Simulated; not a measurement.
Predict the output of the script below (unnamed code through its Python package).

`ch7fosi2.py`
```python
import dft as az
import numpy as np
import pandas as pd

DECK = """
crystal:
  periodic: [false, false, false]
  atoms:
    - { symbol: O, position_ang: [-1.7865, 0.5214, -1.8589] }
    - { symbol: Si, position_ang: [-0.5269, -0.1373, -1.1331] }
    - { symbol: C, position_ang: [-0.3726, 0.4015, 0.6053] }
    - { symbol: Si, position_ang: [1.2064, -0.495, 1.251] }
    - { symbol: F, position_ang: [1.3653, -0.0574, 2.7587] }
    - { symbol: H, position_ang: [-1.7303, 1.5036, -2.1567] }
    - { symbol: H, position_ang: [-0.6551, -1.6007, -1.2274] }
    - { symbol: H, position_ang: [0.7008, 0.2895, -1.9266] }
    - { symbol: H, position_ang: [-1.2285, 0.1701, 1.2445] }
    - { symbol: H, position_ang: [-0.1931, 1.4839, 0.7109] }
    - { symbol: H, position_ang: [0.9199, -1.9761, 1.2616] }
    - { symbol: H, position_ang: [2.3776, -0.1586, 0.5047] }
basis:
  gaussian: { orbitals: def2-SVP, nuclear_model: point }
correlation:
  method: mp2
output:
  forces: true
"""

session = az.Session.from_yaml(DECK)
report = session.plan(threads=1).execute().report

print("reference energy %16.6f eV" % report["reference_energy_ev"])
print("total energy     %16.6f eV" % report["free_energy_ev"])
print("occupied orbitals outside the frozen core (up, down):", report["n_occupied"], " frozen:", report["n_frozen"], " virtual:", report["n_virtual"])
symbols = ["O", "Si", "C", "Si", "F", "H", "H", "H", "H", "H", "H", "H"]
print("correlation energy", round(report["free_energy_ev"] - report["reference_energy_ev"], 5), "eV")
cluster = report["correlation"].get("coupled_cluster")
if cluster:
    print("cycles", cluster["cycles"], " T1 diagnostic", round(cluster["t1_diagnostic"], 4), " largest double", round(cluster["largest_double"], 4))

print("forces (eV/A)")
for symbol, f in zip(symbols, report["forces_ev_ang"]):
    print(f"  {symbol:2s} {f[0]:9.4f} {f[1]:9.4f} {f[2]:9.4f}")
charges = report["charge_distribution"]
table = pd.DataFrame({"atom": symbols, "mulliken": charges["mulliken_charges_e"], "lowdin": charges["lowdin_charges_e"]})
print(table.round(3).to_string())
print("dipole (e A):", np.round(charges["dipole_moment_e_ang"], 4) + 0.0)
```

```console
$ python ch7fosi2.py
reference energy    -21601.791515 eV
total energy        -21621.185452 eV
occupied orbitals outside the frozen core (up, down): [16, 16]  frozen: 13  virtual: [84, 84]
correlation energy -19.39394 eV
forces (eV/A)
  O    -2.3690    3.7438   -2.3297
  Si    1.7896   -0.2986   -0.3734
  C     1.7844   -0.2933    0.7706
  Si   -2.4945   -0.8623   -0.8368
  F     0.6119    0.5803    2.1057
  H    -0.1150   -2.8623    0.8971
  H    -0.0370   -0.1251    0.0782
  H    -0.1820   -0.2687    0.5259
  H    -0.1769   -0.3434    0.0558
  H     0.0506    0.0288   -0.2207
  H     0.3172    0.4819   -0.1517
  H     0.8207    0.2190   -0.5212
   atom  mulliken  lowdin
0     O    -0.476   0.006
1    Si     0.735   0.244
2     C    -0.623  -0.292
3    Si     0.862   0.349
4     F    -0.378  -0.018
5     H     0.241   0.063
6     H    -0.132  -0.099
7     H    -0.154  -0.115
8     H     0.103   0.034
9     H     0.088   0.031
10    H    -0.134  -0.103
11    H    -0.132  -0.101
dipole (e A): [ 0.0212  0.3273 -0.1772]
```

The settings weren't tested for convergence. The geometry is a force-field or estimated start, not a minimum of this method, and the basis set is short of its limit. The Löwdin charges here are taken after orthogonalising the functions within each atom; they differ from plain Löwdin charges, and their signs can be unphysical. Timing: 6.2 s on 1 thread of Arm Neoverse V1 (shared host), peak memory 0.36 GiB.
